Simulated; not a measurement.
# Rhenium, bcc: r²SCAN0 at the r²SCAN geometry

Aim: see what exact exchange does to the levels, and what it costs. Spin polarisation is left out. The geometry was relaxed under r²SCAN beforehand and is kept. Exact exchange is dear, so the k-mesh is coarse, and r²SCAN is run on the same mesh for comparison.

Program: an electronic-structure code. Level of theory: DFT, plane waves (500 eV) with PBE-made PAW files, scalar-relativistic; functionals as named at each step. These are calculated values, not measurements.

## 1. The system as given

Symmetry: Im-3m, No. 229, cubic system. The conventional cell has a = 3.096 Å, b = 3.096 Å, c = 3.096 Å, α = 90.00°, β = 90.00°, γ = 90.00°. Re (site symmetry m-3m) has 8 Re at 2.68 Å as nearest neighbours.

As a file:

```cif
data_structure
_symmetry_space_group_name_H-M 'Im-3m'
_symmetry_Int_Tables_number 229
_cell_length_a 3.0958
_cell_length_b 3.0958
_cell_length_c 3.0958
_cell_angle_alpha 90.000
_cell_angle_beta 90.000
_cell_angle_gamma 90.000
_cell_volume 29.67
loop_
_atom_site_label
_atom_site_type_symbol
_atom_site_symmetry_multiplicity
_atom_site_Wyckoff_symbol
_atom_site_fract_x
_atom_site_fract_y
_atom_site_fract_z
_atom_site_occupancy
Re1 Re 2 a 0.00000 0.00000 0.00000 1
```

## 2. r²SCAN on the coarse mesh

The run with r²SCAN.

input.yaml

```yaml
crystal:
  lattice:
    - [-1.5478788901, 1.5478788901, 1.5478788901]
    - [1.5478788901, -1.5478788901, 1.5478788901]
    - [1.5478788901, 1.5478788901, -1.5478788901]
  atoms:
    - { symbol: Re, position: [0.0, 0.0, 0.0] }
hamiltonian:
  xc: r2scan
  pseudopotentials:
    kind: paw
    paw:
      Re: "pseudopotentials/Re.paw"
basis:
  ecutwfc: 500
  fft_grid_basis: typed
kpoints:
  mp_grid: { grid: [7, 7, 7], shift: [0, 0, 0] }
magnetization:
  spin_polarized: false
scf:
  occupations: { method: fermi_dirac, width: 0.1 }
```

On the command line:

```console
$ dft run input.yaml --threads 4 --pin off --max-ram 8192MiB --backend cpu --events-out ev --progress --plain --runs-dir out
```

Log:

```text
Warning: RAYON_NUM_THREADS=4 ignored (pool sized by the plan → 4); use --threads N
Engine: dft, aarch64-unknown-linux-gnu
Pseudopotentials: kind: paw
Pseudopotential: Re, paw, valence charge 15, recommended cutoff 500 eV (meta_gga), <dir>
Functional definition: r2SCAN
  parameter k0 = 0.174
  parameter k1 = 0.065
  parameter a1 = 4.9479
  exchange = r2scan_x(k0 = k0, k1 = k1, a1 = a1)
  correlation = r2scan_c
Crystal: 1 atoms, lattice volume = 14.834 Å³
Basis set: ecut = 500 eV, 369 PW (Γ), exchange–correlation on 80×80×80 points (64 copies of the dense FFT grid, shifted against one another)
Bands: 12, of which v1, the nominal top of the filled ones, is band 8 counted from 1 (7 counted from 0)
Symmetry: 48 space group operations
Space group: Im-3m (ITA 229), of the structure as read, at distance tolerance 2.5e-5 Å
k-points: 20 of 343
Non-local potential: Re, projectors of the file, l = 0: 3, l = 1: 2, l = 2: 2, l = 3: 1
PAW form: soft (Blöchl's): semilocal exchange-correlation on the pseudo side does not see the compensation charge
PAW frozen core: Re, regenerated for the run's functional (the file was generated under x = pbe(κ = 0.804, μ = 0.2195149727645171), c = pbe(β = 0.06672455060314922))
PAW one-centre angular grid: Re, 590 points (default); XC on 160 Gauss nodes
Initial density: superposition of atomic densities (neutral atoms: chi_scale 0, normalization atom), corrected by the library's trained network
Initial wavefunctions: pseudopotential atomic-orbital guess
Functional: x = r2scan, c = r2scan; τ floored in thin density (d = 2e-4 eV/Å³)
SCF iter   1: F=—  HF=-10880.516610 eV  |F-HF|=—  |Δ(HF+E_count)|=         —  Δρ=6.23e-3  dr2=1.37e-3  dr2_τ=8.79e-2  ethr=1.77e-3  ⟨swp⟩=5.0  Hψ=1437  notcnv=0
preconditioner: auto → none  [insulator: Δε(μ)=0.232 eV  Ē_g=11.761 eV  σ=0.100 eV  W_gap=0.52  n_scr=0 (ndim 8)  ℏωp=25.5 eV  f_vac=0.000  D(μ)=0.97/eV (n_scr^D=12)  ε∞_Penn≈5.7]
SCF iter   2: F=—  HF=-10880.532619 eV  |F-HF|=—  |Δ(HF+E_count)|=   1.60e-2  Δρ=3.70e-3  dr2=5.11e-4  dr2_τ=2.08e-4  ethr=9.14e-6  ⟨swp⟩=2.0  Hψ=554  notcnv=0
SCF iter   3: F=—  HF=-10880.533165 eV  |F-HF|=—  |Δ(HF+E_count)|=   5.46e-4  Δρ=5.25e-4  dr2=2.65e-5  dr2_τ=1.24e-5  ethr=3.41e-6  ⟨swp⟩=2.0  Hψ=314  notcnv=0
SCF iter   4: F=—  HF=-10880.533167 eV  |F-HF|=—  |Δ(HF+E_count)|=   1.63e-6  Δρ=1.70e-4  dr2=1.10e-6  dr2_τ=1.13e-6  ethr=1.76e-7  ⟨swp⟩=2.1  Hψ=349  notcnv=0
iter 5 did not close the SCF: its close was put off for the readings that it lacked (scf_convergence_deferred on its scf_iter line)
SCF iter   5: F=-10880.533167 eV  HF=-10880.533167 eV  |F-HF|=6.10e-8  |Δ(HF+E_count)|=   3.35e-7  Δρ=4.74e-5  dr2=7.06e-8  dr2_τ=1.75e-8  ethr=7.32e-9  ⟨swp⟩=2.0  Hψ=344  notcnv=0
SCF iter   6: F=-10880.533167 eV  HF=-10880.533167 eV  |F-HF|=2.42e-10  |Δ(HF+E_count)|=   6.84e-8  Δρ=3.75e-6  dr2=6.31e-10  dr2_τ=1.16e-9  ethr=4.70e-10  ⟨swp⟩=1.0  Hψ=672  notcnv=0
SCF 1 converged in 6 iterations: F = -10880.533167 eV  dr2 = 6.31e-10
SCF converged after 6 iterations
Free energy (F): -10880.533167 eV
Harris-Foulkes:  -10880.533167 eV  (|F-HF|=2.42e-10)
Internal energy: -10880.499569 eV  (E = F + TS)
E sigma→0 (E₀):  -10880.516368 eV
Entropy (-TS):   -0.033598 eV (-33.598 meV/atom)
Fermi energy:    24.616262 eV
--- Per-component energies (eV) ---
  E_band       = -90.541186
  E_kinetic    = 541.483932
  E_local      = -764.199497  (includes V_loc(G=0)·N_el)
  E_nonlocal   = 49.294163
  E_hartree    = 273.790222
  E_xc         = -386.900257
  E_vxc        = -340.526737  (∫ρ·V_xc dr)
  E_paw        = -8689.145058  (= ΣΔE_a)
  E_vpaw       = -141.862426  (= ΣTr[D̂ρ^β])
  E_aug_tail   = -0.000035  (compensation charges beyond the density's cutoff)
  E_vtau       = 17.689586  (kinetic-family band-sum trace: ∫τ·v_τ [+ j·A + Jᵃ·Aᵃ] dr)
  E_ewald      = -1904.352169
  E_core_change = -0.470871  (= ΣΔE_core)
  E_smearing   = -0.033598  (= −TS)
  E_closure    = 0.000000  (closes the sum)
  Σ components = -10880.533167   (vs F -10880.533167, Δ=0.00e0)
```

Run time: 0.42 s. Hardware: 4 threads of Arm Neoverse V1, shared host; peak memory 0.27 GiB.

## 3. r²SCAN0 on the coarse mesh

The run with r²SCAN0.

Changes to input.yaml since step 2:

```diff
@@ -8,3 +8,3 @@
 hamiltonian:
-  xc: r2scan
+  xc: r2scan0
   pseudopotentials:
```

On the command line:

```console
$ dft run input.yaml --threads 4 --pin off --max-ram 8192MiB --backend cpu --events-out ev --progress --plain --runs-dir out
```

Log:

```text
Warning: RAYON_NUM_THREADS=4 ignored (pool sized by the plan → 4); use --threads N
[... 3 set-up lines as earlier in the session ...]
Functional definition: r2SCAN0
  parameter a = 0.25
[... 3 set-up lines as earlier in the session ...]
  exchange = (1 - a)*r2scan_x(k0 = k0, k1 = k1, a1 = a1) + a*exact_x
[... 1 set-up line as earlier in the session ...]
Crystal: 1 atoms, lattice volume = 14.834 Å³
Basis set: ecut = 500 eV, 369 PW (Γ), exchange–correlation on 80×80×80 points (64 copies of the dense FFT grid, shifted against one another)
Bands: 12, of which v1, the nominal top of the filled ones, is band 8 counted from 1 (7 counted from 0)
[... 2 set-up lines as earlier in the session ...]
k-points: 20 of 343
[... 2 set-up lines as earlier in the session ...]
PAW frozen core: Re, regenerated for the run's functional, and the local potential with it (the file was generated under x = pbe(κ = 0.804, μ = 0.2195149727645171), c = pbe(β = 0.06672455060314922))
[... 3 set-up lines as earlier in the session ...]
Functional: x = r2scan, c = r2scan; τ floored in thin density (d = 2e-4 eV/Å³), warm-up for x = 0.75 r2scan + 0.25 exact, c = r2scan; τ floored in thin density (d = 2e-4 eV/Å³)
SCF iter   1: F=—  HF=-10880.516171 eV  |F-HF|=—  |Δ(HF+E_count)|=         —  Δρ=6.53e-3  dr2=3.87e-3  dr2_τ=7.20e-2  ethr=1.77e-3  ⟨swp⟩=6.3  Hψ=992  notcnv=0
preconditioner: auto → none  [insulator: Δε(μ)=0.240 eV  Ē_g=11.785 eV  σ=0.100 eV  W_gap=0.53  n_scr=0 (ndim 8)  ℏωp=25.5 eV  f_vac=0.000  D(μ)=0.95/eV (n_scr^D=12)]
SCF iter   2: F=—  HF=-10880.531433 eV  |F-HF|=—  |Δ(HF+E_count)|=   1.53e-2  Δρ=3.40e-3  dr2=4.42e-4  dr2_τ=3.55e-4  ethr=2.58e-5  ⟨swp⟩=3.0  Hψ=571  notcnv=0
iter 3 solved again at ethr=2.51e-7 eV; its pass at ethr=2.95e-6 eV (dr2=3.77e-5 eV) is discarded
SCF iter   3: F=—  HF=-10880.531873 eV  |F-HF|=—  |Δ(HF+E_count)|=   4.41e-4  Δρ=1.04e-3  dr2=3.72e-5  dr2_τ=1.61e-5  ethr=2.51e-7  ⟨swp⟩=2.0  Hψ=813  notcnv=0
SCF iter   4: F=—  HF=-10880.531923 eV  |F-HF|=—  |Δ(HF+E_count)|=   5.00e-5  Δρ=5.48e-5  dr2=1.02e-7  dr2_τ=3.84e-8  ethr=2.48e-7  ⟨swp⟩=2.0  Hψ=892  notcnv=0
SCF iter   5: F=—  HF=-10880.531924 eV  |F-HF|=—  |Δ(HF+E_count)|=   2.15e-7  Δρ=5.54e-6  dr2=1.02e-9  dr2_τ=7.96e-10  ethr=6.78e-10  ⟨swp⟩=3.0  Hψ=548  notcnv=0
SCF iter   6: F=-10880.531924 eV  HF=-10880.531924 eV  |F-HF|=2.00e-11  |Δ(HF+E_count)|=  9.28e-10  Δρ=5.76e-7  dr2=1.02e-11  dr2_τ=1.15e-11  ethr=6.80e-12  ⟨swp⟩=3.0  Hψ=494  notcnv=0
SCF 1 converged in 6 iterations: F = -10880.531924 eV  dr2 = 1.02e-11
Initial density: handed on by an earlier stage of this run
Initial wavefunctions: those handed on with the density
Functional: x = 0.75 r2scan + 0.25 exact, c = r2scan; τ floored in thin density (d = 2e-4 eV/Å³)
Frozen-core exchange: fock
iter 1 solved again at ethr=1.18e-4 eV; its pass at ethr=1.00e-1 eV (dr2=1.77e-2 eV) is discarded
SCF iter   1: F=—  HF=-10876.345798 eV  |F-HF|=—  |Δ(HF+E_count)|=         —  Δρ=1.19e-2  dr2=2.05e-2  dr2_τ=6.23e-3  ethr=1.18e-4  ⟨swp⟩=3.1  Hψ=1008  notcnv=0
preconditioner: auto → none  [insulator: Δε(μ)=0.502 eV  Ē_g=13.677 eV  σ=0.100 eV  W_gap=0.81  n_scr=0 (ndim 8)  ℏωp=25.5 eV  f_vac=0.000  D(μ)=0.29/eV (n_scr^D=0)]
SCF iter   2: F=—  HF=-10876.337283 eV  |F-HF|=—  |Δ(HF+E_count)|=   8.52e-3  Δρ=2.90e-3  dr2=1.85e-3  dr2_τ=6.77e-4  ethr=1.18e-4  ⟨swp⟩=3.0  Hψ=529  notcnv=0
SCF iter   3: F=—  HF=-10876.337172 eV  |F-HF|=—  |Δ(HF+E_count)|=   1.11e-4  Δρ=9.58e-4  dr2=1.32e-3  dr2_τ=1.89e-5  ethr=3.41e-6  ⟨swp⟩=3.0  Hψ=528  notcnv=0
SCF iter   4: F=—  HF=-10876.337174 eV  |F-HF|=—  |Δ(HF+E_count)|=   1.92e-6  Δρ=1.25e-4  dr2=9.60e-7  dr2_τ=4.96e-6  ethr=1.74e-7  ⟨swp⟩=2.1  Hψ=412  notcnv=0
SCF iter   5: F=—  HF=-10876.337174 eV  |F-HF|=—  |Δ(HF+E_count)|=   2.72e-7  Δρ=3.37e-5  dr2=4.92e-8  dr2_τ=1.69e-7  ethr=6.40e-9  ⟨swp⟩=3.1  Hψ=568  notcnv=0
SCF iter   6: F=-10876.337174 eV  HF=-10876.337174 eV  |F-HF|=1.22e-9  |Δ(HF+E_count)|=   9.90e-9  Δρ=5.28e-6  dr2=1.66e-9  dr2_τ=5.32e-9  ethr=3.28e-10  ⟨swp⟩=3.0  Hψ=638  notcnv=0
SCF 2 converged in 6 iterations: F = -10876.337174 eV  dr2 = 1.66e-9
hybrid outer 1: dexx = +6.879e-3 eV, tail = 2.80e-3 eV
Frozen-core exchange: fock
SCF iter   1: F=—  HF=-10876.345157 eV  |F-HF|=—  |Δ(HF+E_count)|=         —  Δρ=1.31e-3  dr2=2.37e-4  dr2_τ=2.01e-5  ethr=9.33e-5  ⟨swp⟩=2.1  Hψ=482  notcnv=0
preconditioner: auto → none  [insulator: Δε(μ)=0.512 eV  Ē_g=13.671 eV  σ=0.100 eV  W_gap=0.82  n_scr=0 (ndim 8)  ℏωp=25.5 eV  f_vac=0.000  D(μ)=0.24/eV (n_scr^D=0)]
iter 2 solved again at ethr=1.98e-8 eV; its pass at ethr=1.29e-6 eV (dr2=2.96e-6 eV) is discarded
SCF iter   2: F=—  HF=-10876.345089 eV  |F-HF|=—  |Δ(HF+E_count)|=   6.79e-5  Δρ=2.86e-4  dr2=4.23e-5  dr2_τ=6.99e-7  ethr=1.98e-8  ⟨swp⟩=3.0  Hψ=961  notcnv=0
SCF iter   3: F=-10876.345306 eV  HF=-10876.345308 eV  |F-HF|=1.93e-6  |Δ(HF+E_count)|=   2.19e-4  Δρ=2.24e-4  dr2=5.54e-6  dr2_τ=6.05e-7  ethr=1.98e-8  ⟨swp⟩=3.5  Hψ=564  notcnv=0
SCF 3 stopped early in 3 iterations: F = -10876.345306 eV  dr2 = 5.54e-6
hybrid outer 2: dexx = +2.573e-4 eV, tail = 5.81e-5 eV, Δε = 1.45e-1 eV (about 1.13e-2 eV left of the loop's levels)
Frozen-core exchange: fock
SCF iter   1: F=—  HF=-10876.345220 eV  |F-HF|=—  |Δ(HF+E_count)|=         —  Δρ=7.09e-5  dr2=3.16e-6  dr2_τ=4.19e-8  ethr=4.26e-7  ⟨swp⟩=3.4  Hψ=543  notcnv=0
preconditioner: auto → none  [insulator: Δε(μ)=0.512 eV  Ē_g=13.671 eV  σ=0.100 eV  W_gap=0.83  n_scr=0 (ndim 8)  ℏωp=25.5 eV  f_vac=0.000  D(μ)=0.24/eV (n_scr^D=0)]
SCF iter   2: F=—  HF=-10876.345220 eV  |F-HF|=—  |Δ(HF+E_count)|=   8.83e-9  Δρ=3.08e-5  dr2=2.99e-6  dr2_τ=2.17e-8  ethr=1.37e-9  ⟨swp⟩=2.9  Hψ=430  notcnv=0
SCF iter   3: F=—  HF=-10876.345310 eV  |F-HF|=—  |Δ(HF+E_count)|=   9.03e-5  Δρ=4.06e-5  dr2=1.07e-7  dr2_τ=5.24e-8  ethr=2.01e-10  ⟨swp⟩=4.0  Hψ=660  notcnv=0
iter 4 solved again at ethr=3.35e-12 eV; its pass at ethr=2.01e-10 eV (dr2=5.02e-10 eV) is discarded
SCF iter   4: F=-10876.345310 eV  HF=-10876.345310 eV  |F-HF|=1.06e-10  |Δ(HF+E_count)|=   2.99e-8  Δρ=3.53e-6  dr2=1.63e-8  dr2_τ=6.08e-10  ethr=3.35e-12  ⟨swp⟩=3.0  Hψ=993  notcnv=0
SCF 4 converged in 4 iterations: F = -10876.345310 eV  dr2 = 1.63e-8
hybrid outer 3: dexx = +4.610e-7 eV, tail = 8.40e-8 eV, Δε = 3.20e-3 eV (about 3.49e-4 eV left of the loop's levels)
hybrid SCF converged: 3 outer / 13 inner (+6 warm-up), last move |dexx| = 4.61e-7 eV, tail = 8.40e-8 eV
Stability not checked: this state was not tested for a lower state beside it, because the functional holds exact exchange (a hybrid, or Hartree-Fock), whose exchange loop this test does not read (fock_operator; see scf.lower_state_search)
Free energy (F): -10876.345310 eV
Frozen-core exchange: fock
Harris-Foulkes:  -10876.345310 eV  (|F-HF|=1.06e-10)
Internal energy: -10876.335946 eV  (E = F + TS)
E sigma→0 (E₀):  -10876.340628 eV
Entropy (-TS):   -0.009364 eV (-9.364 meV/atom)
Fermi energy:    24.704125 eV
--- Per-component energies (eV) ---
  E_band       = -123.437503
  E_kinetic    = 539.395013
  E_local      = -757.120037  (includes V_loc(G=0)·N_el)
  E_nonlocal   = 49.206159
  E_hartree    = 269.902030
  E_xc         = -298.099042
  E_vxc        = -259.816895  (∫ρ·V_xc dr)
  E_exx        = -51.585603  (= α·E_x^exact, valence–valence)
  E_paw        = -8720.728154  (= ΣΔE_a)
  E_vpaw       = -144.249418  (= ΣTr[D̂ρ^β])
  E_aug_tail   = -0.000035  (compensation charges beyond the density's cutoff)
  E_vtau       = 12.514815  (kinetic-family band-sum trace: ∫τ·v_τ [+ j·A + Jᵃ·Aᵃ] dr)
  E_ewald      = -1904.352169
  E_core_change = -2.954108  (= ΣΔE_core)
  E_smearing   = -0.009364  (= −TS)
  E_closure    = -0.000000  (closes the sum)
  Σ components = -10876.345310   (vs F -10876.345310, Δ=-1.82e-12)
--- Band table (eV; the first three rows and the last of 20) ---
  k-point 0: bands = ["-62.3924", "-21.6414", "-21.6414", "-21.6414", "11.5862", "20.7154", "20.7154", "20.7154", "26.3248", "26.3248"]
  k-point 1: bands = ["-62.3622", "-21.9343", "-21.7323", "-21.6438", "12.6828", "20.1027", "20.5848", "21.9834", "25.4126", "26.2946"]
  k-point 2: bands = ["-62.2949", "-22.5654", "-21.9310", "-21.6501", "14.8321", "18.9375", "20.4420", "25.3943", "25.6582", "26.5735"]
  k-point 19: bands = ["-62.1275", "-22.6591", "-22.6042", "-22.6042", "16.1981", "16.3291", "27.0020", "27.0020", "28.2614", "31.7922"]
  guard bands above this table: 2 of the run's 12 bands. The solve was not asked for them (output.publish_guard_bands: true or output.eigenvalues: true publishes all)
```

Wall time 4.3 s (4 threads of Arm Neoverse V1, shared host); peak memory 0.8 GiB.

## 4. Side by side

| functional | gap on the mesh | Fermi energy (eV) | SCF cycles | exchange loops | CPU time |
| --- | --- | --- | --- | --- | --- |
| r²SCAN | none (levels filled in part) | 24.616 | 6 | - | 0.91 s |
| r²SCAN0 | none (levels filled in part) | 24.704 | 19 | 3 | 12 s |

## 5. What came out

```
                             quantity                         value
                          r²SCAN: gap  none (levels filled in part)
                         r²SCAN0: gap  none (levels filled in part)
  r²SCAN0: SCF cycles, exchange loops                         19, 3
r²SCAN0: CPU time over that of r²SCAN                            13
             r²SCAN0: relative to hcp                 +217 meV/atom
```

In words: Neither r²SCAN nor r²SCAN0 shows a clean gap on this mesh. r²SCAN0 cost 13 times the CPU time of r²SCAN. r²SCAN0 needed 3 outer loops of the exchange operator. To compare with dense-mesh energies, the change of r²SCAN from this mesh and smearing to its dense run (-29.2 meV/atom, from a run not shown) is added. Under r²SCAN0 it lies 217 meV/atom above hcp (computed apart in the same way); on such meshes a few tens of meV are uncertain for metals. Absolute energies differ from functional to functional, by eV per atom at times, and say nothing by themselves.
